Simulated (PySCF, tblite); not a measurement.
# C2H9BrSi2: geometry, infrared bands and NMR shifts

What infrared bands and NMR shifts should C2H9BrSi2 (`C[C@@H](Br)[SiH2][SiH3]`) show?

Computed with tblite 0.8.0 and PySCF 2.14.0, with density-fitted response routines of our own, on a single molecule in the gas phase. Atoms are numbered from 0 throughout.

## (1) The starting structure

14 atoms, charge 0, multiplicity 1; geometry from: force field or distance geometry start.

Bonds of the start (Å): C0–C1 1.48, C1–Br2 1.96, C1–Si3 1.86, Si3–Si4 2.22, C0–H5 1.13, C0–H6 1.10, C0–H7 1.11, C1–H8 1.12, Si3–H9 1.48, Si3–H10 1.46, Si4–H11 1.47, Si4–H12 1.48, Si4–H13 1.47.

## (2) Optimising the geometry with GFN2-xTB

The job: settings as JSON, then the geometry in Å.

```
{"job": {"kind": "relax", "xc": "GFN2-xTB", "basis": "xTB"}, "charge": 0, "multiplicity": 1}
C     -1.891600    -0.484600    -0.099000
C     -0.999800    -0.055500     1.007700
Br    -0.291600    -1.665700     1.875600
Si     0.402700     1.042500     0.466100
Si     2.220200    -0.126700    -0.058400
H     -2.952200    -0.152500     0.116700
H     -1.642600    -0.053200    -1.080500
H     -1.887100    -1.589900    -0.169900
H     -1.551700     0.512700     1.794700
H      0.774800     1.907700     1.613200
H     -0.005400     1.898400    -0.641300
H      2.705300     0.260500    -1.390100
H      1.857200    -1.553900    -0.146800
H      3.261100     0.059700     0.969800
```

Launch:

```
OMP_NUM_THREADS=1 python probes_run.py task.json out
```

One launch serves the whole session: the jobs run in the order shown.

Standard output:

```text
step      E/eV     max force
  0    -445.63685    2.136
  1    -445.77686    0.831
  2    -445.82564    0.454
  3    -445.86638    0.492
  4    -445.90584    0.405
  5    -445.92667    0.371
  6    -445.94041    0.316
  7    -445.95297    0.259
  8    -445.96538    0.309
  9    -445.97726    0.270
 10    -445.98586    0.194
 11    -445.99037    0.179
 12    -445.99284    0.129
 13    -445.99462    0.089
 14    -445.99586    0.096
 15    -445.99699    0.106
 16    -445.99839    0.111
 17    -446.00004    0.124
 18    -446.00166    0.097
 19    -446.00316    0.097
 20    -446.00461    0.097
 21    -446.00610    0.138
 22    -446.00768    0.142
 23    -446.00937    0.103
 24    -446.01127    0.135
 25    -446.01355    0.142
 26    -446.01626    0.161
 27    -446.01906    0.144
 28    -446.02162    0.123
 29    -446.02401    0.127
 30    -446.02659    0.123
 31    -446.02961    0.140
 32    -446.03304    0.188
 33    -446.03650    0.178
 34    -446.03949    0.161
 35    -446.04196    0.147
 36    -446.04497    0.155
 37    -446.04990    0.203
 38    -446.05751    0.245
 39    -446.06421    0.321
 40    -446.05675    0.414
 41    -446.07151    0.247
 42    -446.07501    0.229
 43    -446.08662    0.213
 44    -446.09023    0.169
 45    -446.09687    0.212
 46    -446.10171    0.219
 47    -446.11005    0.291
 48    -446.11877    0.338
 49    -446.12567    0.192
 50    -446.12775    0.272
 51    -446.13113    0.151
 52    -446.13369    0.135
 53    -446.14387    0.117
 54    -446.15044    0.159
 55    -446.15813    0.188
 56    -446.16292    0.182
 57    -446.16528    0.160
 58    -446.16815    0.184
 59    -446.17046    0.125
 60    -446.17393    0.088
 61    -446.17481    0.100
 62    -446.17578    0.093
 63    -446.17672    0.071
 64    -446.17806    0.099
 65    -446.17922    0.088
 66    -446.18004    0.058
 67    -446.18065    0.060
 68    -446.18146    0.075
 69    -446.18266    0.108
 70    -446.18399    0.096
 71    -446.18491    0.059
 72    -446.18541    0.058
 73    -446.18581    0.049
 74    -446.18627    0.060
 75    -446.18666    0.043
 76    -446.18689    0.043
 77    -446.18704    0.042
 78    -446.18722    0.034
 79    -446.18742    0.038
 80    -446.18758    0.025
 81    -446.18765    0.018
 82    -446.18769    0.016
 83    -446.18772    0.019
 84    -446.18779    0.027
 85    -446.18788    0.026
 86    -446.18796    0.024
 87    -446.18803    0.026
 88    -446.18808    0.023
 89    -446.18816    0.033
 90    -446.18828    0.041
 91    -446.18844    0.036
 92    -446.18857    0.023
 93    -446.18863    0.017
 94    -446.18866    0.018
 95    -446.18868    0.017
 96    -446.18873    0.019
 97    -446.18879    0.023
 98    -446.18887    0.019
 99    -446.18892    0.012
100    -446.18894    0.014
101    -446.18896    0.014
102    -446.18898    0.014
103    -446.18902    0.015
104    -446.18909    0.022
105    -446.18916    0.021
106    -446.18920    0.012
107    -446.18921    0.006
```

The steps of the relaxation: (not every step is listed)

```csv
step,energy from step 0 (eV),largest force (eV/Å)
0,0.0000,2.1356
1,-0.1400,0.8305
2,-0.1888,0.4540
3,-0.2295,0.4922
4,-0.2690,0.4052
5,-0.2898,0.3714
6,-0.3036,0.3161
7,-0.3161,0.2591
8,-0.3285,0.3085
17,-0.3632,0.1235
26,-0.3794,0.1612
35,-0.4051,0.1473
44,-0.4534,0.1685
53,-0.5070,0.1170
62,-0.5389,0.0929
71,-0.5481,0.0589
80,-0.5507,0.0248
89,-0.5513,0.0334
98,-0.5520,0.0189
102,-0.5521,0.0142
103,-0.5522,0.0146
104,-0.5522,0.0217
105,-0.5523,0.0207
106,-0.5524,0.0115
107,-0.5524,0.0064
```

Close pairs (by a distance rule), those that changed most:

```csv
bond,before (Å),after (Å),change (Å)
Si3–Si4,2.224,2.315,+0.091
C1–Si3,1.862,1.923,+0.061
C0–H5,1.132,1.090,-0.042
C0–C1,1.485,1.512,+0.028
C1–H8,1.117,1.090,-0.026
C1–Br2,1.962,1.982,+0.020
C0–H7,1.108,1.089,-0.019
Si3–H9,1.484,1.468,-0.016
```

The final coordinates are the input of the step that follows.

## (3) Harmonic vibrations with GFN2-xTB

The job: settings as JSON, then the geometry in Å.

```
{"job": {"kind": "ir", "xc": "GFN2-xTB", "basis": "xTB"}, "charge": 0, "multiplicity": 1}
C     -1.726352    -0.583166    -0.153927
C     -1.122368     0.161541     1.015522
Br    -0.648269    -1.127535     2.443803
Si     0.481577     1.138158     0.600660
Si     2.134433    -0.286957    -0.171870
H     -2.611402    -1.146455     0.141875
H     -2.016046     0.134648    -0.920625
H     -1.009326    -1.278463    -0.588116
H     -1.874034     0.800100     1.480739
H      0.798232     1.842079     1.849155
H      0.027709     2.164985    -0.351842
H      2.651892     0.195396    -1.455519
H      1.653796    -1.654513    -0.392291
H      3.259480    -0.360294     0.760294
```

Standard output:

```text
mode    cm-1     km/mol
  1     -28.7      0.13
  2      52.5      0.71
  3      97.7      0.19
  4     157.5      1.68
  5     229.5      0.29
  6     256.7      6.16
  7     317.7      1.57
  8     376.9     51.78
  9     444.3     16.37
 10     465.2     41.24
 11     482.0      3.07
 12     504.9      8.32
 13     603.8     18.36
 14     668.9    269.03
 15     702.7    393.24
 16     777.6    340.24
 17     801.1    136.45
 18     804.9    120.80
 19     810.5    151.91
 20     989.9      6.40
 21    1038.9      7.36
 22    1102.2      3.57
 23    1165.8     20.60
 24    1263.3     16.37
 25    1416.5     13.67
 26    1490.0      4.61
 27    1500.5      3.12
 28    2182.1    271.08
 29    2220.6     39.67
 30    2234.5    442.15
 31    2241.1    312.68
 32    2263.0    292.06
 33    2957.8     12.39
 34    3006.7     25.62
 35    3013.4     23.05
 36    3023.1     11.19
```

Which atoms move in the most intense modes:

```csv
cm⁻¹,km/mol,atoms
669,269.0,"H10 35 %, C1 29 %, H9 18 %"
703,393.2,"Si3 30 %, C1 27 %, H9 13 %"
778,340.2,"H9 27 %, H10 26 %, H13 15 %, H11 15 %"
810,151.9,"H9 25 %, H10 24 %, H11 19 %, H13 16 %"
2182,271.1,H10 93 %
2234,442.1,"H12 58 %, H11 30 %"
2241,312.7,"H11 61 %, H12 19 %, H9 17 %"
2263,292.1,H13 95 %
```

## (4) Nuclear shieldings: PBE0/pcSseg-1

Same as in step 3 but for these lines:

```diff
@@ -1,2 +1,2 @@
-{"job": {"kind": "ir", "xc": "GFN2-xTB", "basis": "xTB"}, "charge": 0, "multiplicity": 1}
+{"job": {"kind": "nmr", "xc": "PBE0", "basis": "pcSseg-1"}, "charge": 0, "multiplicity": 1}
 C     -1.726352    -0.583166    -0.153927
```

Method: GIAO PBE0/pcSseg-1 NMR shielding, non-relativistic, gas phase.

Standard output:

```text
coarse grid: 52768 points
cycle   1  E = -3233.7853390842  dE = -1.145e+00  |g| = 7.105e-01  |ddm| = 3.283e+00
cycle   2  E = -3233.7937197253  dE = -8.381e-03  |g| = 3.788e-01  |ddm| = 4.257e-01
cycle   3  E = -3233.8070908719  dE = -1.337e-02  |g| = 1.068e-01  |ddm| = 2.652e-01
cycle   4  E = -3233.8092822930  dE = -2.191e-03  |g| = 2.634e-02  |ddm| = 1.099e-01
cycle   5  E = -3233.8094606042  dE = -1.783e-04  |g| = 8.541e-03  |ddm| = 3.378e-02
cycle   6  E = -3233.8094797171  dE = -1.911e-05  |g| = 1.106e-03  |ddm| = 8.121e-03
cycle   7  E = -3233.8094799884  dE = -2.713e-07  |g| = 2.948e-04  |ddm| = 1.634e-03
final grid: 107696 points
cycle   8  E = -3233.8094362361  dE = -3.813e-08  |g| = 3.010e-04  |ddm| = 1.634e-03
cycle   9  E = -3233.8094362331  dE =  3.002e-09  |g| = 3.421e-04  |ddm| = 6.506e-04
cycle  10  E = -3233.8094362536  dE = -2.046e-08  |g| = 5.198e-05  |ddm| = 3.170e-04
cycle  11  E = -3233.8094362543  dE = -7.849e-10  |g| = 7.151e-06  |ddm| = 6.060e-05
converged SCF energy = -3233.8094362543

GIAO shielding tensors (ppm)
atom      isotropic    diamagn.    paramagn.     s11        s22        s33       span
  0 C      161.060     247.959     -86.900    140.500    157.027    185.653     45.153
  1 C      142.202     250.462    -108.259    108.002    134.466    184.139     76.136
  2 Br    2177.859    3123.675    -945.816   1618.199   1955.255   2960.122   1341.922
  3 Si     409.286     879.832    -470.546    365.479    397.873    464.505     99.026
  4 Si     472.434     879.608    -407.174    465.593    470.203    481.506     15.913
  5 H       29.664      29.021       0.643     24.706     27.685     36.600     11.893
  6 H       30.280      30.356      -0.077     25.141     27.320     38.378     13.237
  7 H       30.003      30.741      -0.738     25.966     29.732     34.311      8.345
  8 H       27.817      30.317      -2.499     22.591     26.075     34.785     12.194
  9 H       27.430      29.132      -1.702     23.482     25.945     32.864      9.381
 10 H       27.518      29.561      -2.042     23.298     25.231     34.026     10.728
 11 H       28.305      28.623      -0.319     24.740     25.494     34.680      9.940
 12 H       27.995      28.906      -0.910     23.913     28.063     32.011      8.098
 13 H       28.165      28.345      -0.179     24.518     25.887     34.091      9.573
```

Run time: 27 s. Hardware: 1 thread of Arm Neoverse V2, shared host; peak memory 0.83 GiB.

The references, computed at this level on geometries of the same kind, shield at (ppm): ¹H TMS 31.72, ¹³C TMS 186.9, ²⁹Si TMS 349.2, ⁷⁹Br HBr 2622. Their shielding less the atom's gives the shift. The references are single molecules in the gas phase. Atoms listed in one row are averaged.

```csv
atoms,environment,σ (ppm),δ (ppm),δ scaled to CDCl3
C1,sp3 CH bonded to Br and Si,142.2,44.7,26.9
C0,methyl carbon,161.1,25.9,23.3
H9,"hydrogen on a silicon bonded to C, Si",27.43,4.29,–
H10,"hydrogen on a silicon bonded to C, Si",27.52,4.20,–
H8,hydrogen on an sp3 CH bonded to Br and Si,27.82,3.90,3.78
"H11, H12, H13",hydrogen on a silicon bonded to Si,28.16,3.56,–
"H5, H6, H7",hydrogen on a methyl carbon,29.98,1.73,1.74
Br2,bromine bonded to C,2178,444,–
Si3,"silicon bonded to C, Si, 2 H",409.3,-60.1,–
Si4,"silicon bonded to Si, 3 H",472.4,-123.3,–
```

The scaled column applies a straight-line fit of computed shieldings to shifts measured in CDCl3, with any fitted terms for Cl, Br or S neighbours (root-mean-square error 0.16 ppm for H, 1.9 ppm for C).

The run also stored atomic charges by several schemes (e):

```csv
atoms,Mulliken,IAO,Hirshfeld,ESP fit
C0,-0.21,-0.41,-0.13,-0.28
C1,-0.52,-0.37,-0.08,-0.29
Br2,-0.16,-0.09,-0.05,-0.12
Si3,0.36,0.45,0.23,0.29
Si4,0.18,0.29,0.21,0.21
```

Mayer bond orders: C0–C1 1.01, C1–Br2 0.98, C1–Si3 0.83, Si3–Si4 0.90.

The fields below are evaluated on a grid from the run's orbitals.

Frontier orbitals at PBE0/pcSseg-1, with the share of their density that lies nearest to each atom:

```csv
orbital,energy (eV),lies on
HOMO,-7.70,Br2 71 %; C1 11 %
LUMO,-0.61,Si3 16 %; Br2 15 %; C1 13 %
```

ELF in a plane through or near 6 of the atoms.

Values, 10 rows by 14 columns:
```
0.00 0.00 0.00 0.00 0.00 0.00 0.00 0.00 0.00 0.00 0.00 0.00 0.00 0.00
0.00 0.00 0.00 0.00 0.00 0.05 0.26 0.04 0.00 0.00 0.00 0.00 0.00 0.00
0.00 0.00 0.00 0.00 0.06 0.99 1.00 0.82 0.01 0.02 0.00 0.00 0.00 0.00
0.00 0.00 0.00 0.01 0.03 0.75 0.97 0.40 0.31 0.99 0.87 0.00 0.00 0.00
0.00 0.01 0.53 0.76 0.43 0.87 0.13 0.88 0.20 0.93 0.34 0.00 0.00 0.00
0.00 0.03 0.67 0.90 0.47 0.17 0.51 0.25 0.80 0.63 0.54 0.24 0.00 0.00
0.00 0.00 0.05 0.21 0.65 0.99 0.46 0.43 0.96 0.73 1.00 0.94 0.00 0.00
0.00 0.00 0.00 0.06 0.85 1.00 0.45 0.10 0.92 0.07 0.21 0.03 0.00 0.00
0.00 0.00 0.00 0.00 0.02 0.10 0.01 0.00 0.00 0.00 0.00 0.00 0.00 0.00
0.00 0.00 0.00 0.00 0.00 0.00 0.00 0.00 0.00 0.00 0.00 0.00 0.00 0.00
```
The map spans 11.5 Å across and 10.0 Å up, centred on the molecule. Atoms in the plane (x, y in Å): C1 (1.2, 0.5), Si4 (-2.2, -0.5), H5 (2.6, -1.1), H8 (1.9, 1.3), H9 (-0.7, 2.4), H12 (-1.6, -1.7).

log10 of the density (e/Å³) in the same plane.

Ten even steps from ' ' (-4.0) to '@' (0.9):
```
                                                        
                    ....::....                          
                ..::::------::....                      
              ..::--==++++++==--::....                  
            ..::--==++####**++==------::....            
          ..::::--++**##%%##**++========--::..          
      ..::::----==++**######********##**++--::          
    ..::----====++++**############%%%%##++==::          
  ..::--==++********##########%%@@%%%%##++==::..        
  ..::==++**##############**##%%@@%%##**++==--::        
  ..::==++**####@@@@####******##%%%%####**++==::..      
  ..::--==****##@@@@##****++++**##%%%%%%##**++--..      
    ::--==++****##%%%%##++++++############**++--..      
    ..::--==++++**##%%##++==++**##********++==::..      
      ..::----==++****++======++++++======--::..        
        ..::----========--------==----::::::..          
            ..::::::--::::..............                
                  ......                                
                                                        
                                                        
```
The map spans 11.5 Å across and 10.0 Å up, centred on the molecule. Atoms in the plane (x, y in Å): C1 (1.2, 0.5), Si4 (-2.2, -0.5), H5 (2.6, -1.1), H8 (1.9, 1.3), H9 (-0.7, 2.4), H12 (-1.6, -1.7).

On the surface of density 0.002 e/bohr³ the electrostatic potential runs from -0.67 V near Br2 to 1.28 V near Si3.

## (5) Outcome

| quantity | value |
| --- | --- |
| strongest single infrared mode (GFN2-xTB) | 2234 cm⁻¹, 442 km/mol |
| zero-point energy (GFN2-xTB) | 59.6 kcal/mol |
| ¹³C shifts against TMS (PBE0/pcSseg-1) | 44.7, 25.9 ppm |
| ¹H shifts against TMS (PBE0/pcSseg-1, means over atoms taken as alike) | 4.29, 4.20, 3.90, 3.56, 1.73 ppm |
| ⁷⁹Br shifts against HBr (PBE0/pcSseg-1) | 444 ppm |
| ²⁹Si shifts against TMS (PBE0/pcSseg-1) | -60.1, -123.3 ppm |
| surface potential, least and greatest | -0.67 V and 1.28 V |

**Reading.** Over 107 steps the energy fell by 0.552 eV; of the close pairs, Si3–Si4 changed most, 2.224 to 2.315 Å. The lowest mode is imaginary (29i cm⁻¹), so the xTB geometry is not a minimum. The strongest single mode, at 2234 cm⁻¹, moves mainly H12 and H11. GFN2-xTB is a fitted tight-binding method: band positions and strengths are rough. Its intensities can rank the bands wrongly. C1 stands next to heavy halogen, whose spin-orbit shielding this run leaves out, so the computed shift lies too far downfield, most of all for carbon beside Br or I. At PBE0/pcSseg-1: The largest span, 1342 ppm, is at Br2, where the paramagnetic term is -946 ppm. At PBE0/pcSseg-1, counted by nearest atom on the grid, the HOMO lies on Br2 71 %; C1 11 %, the LUMO on Si3 16 %; Br2 15 %. Spin-orbit coupling is left out, which matters for shieldings and couplings at and beside the heavy atoms.
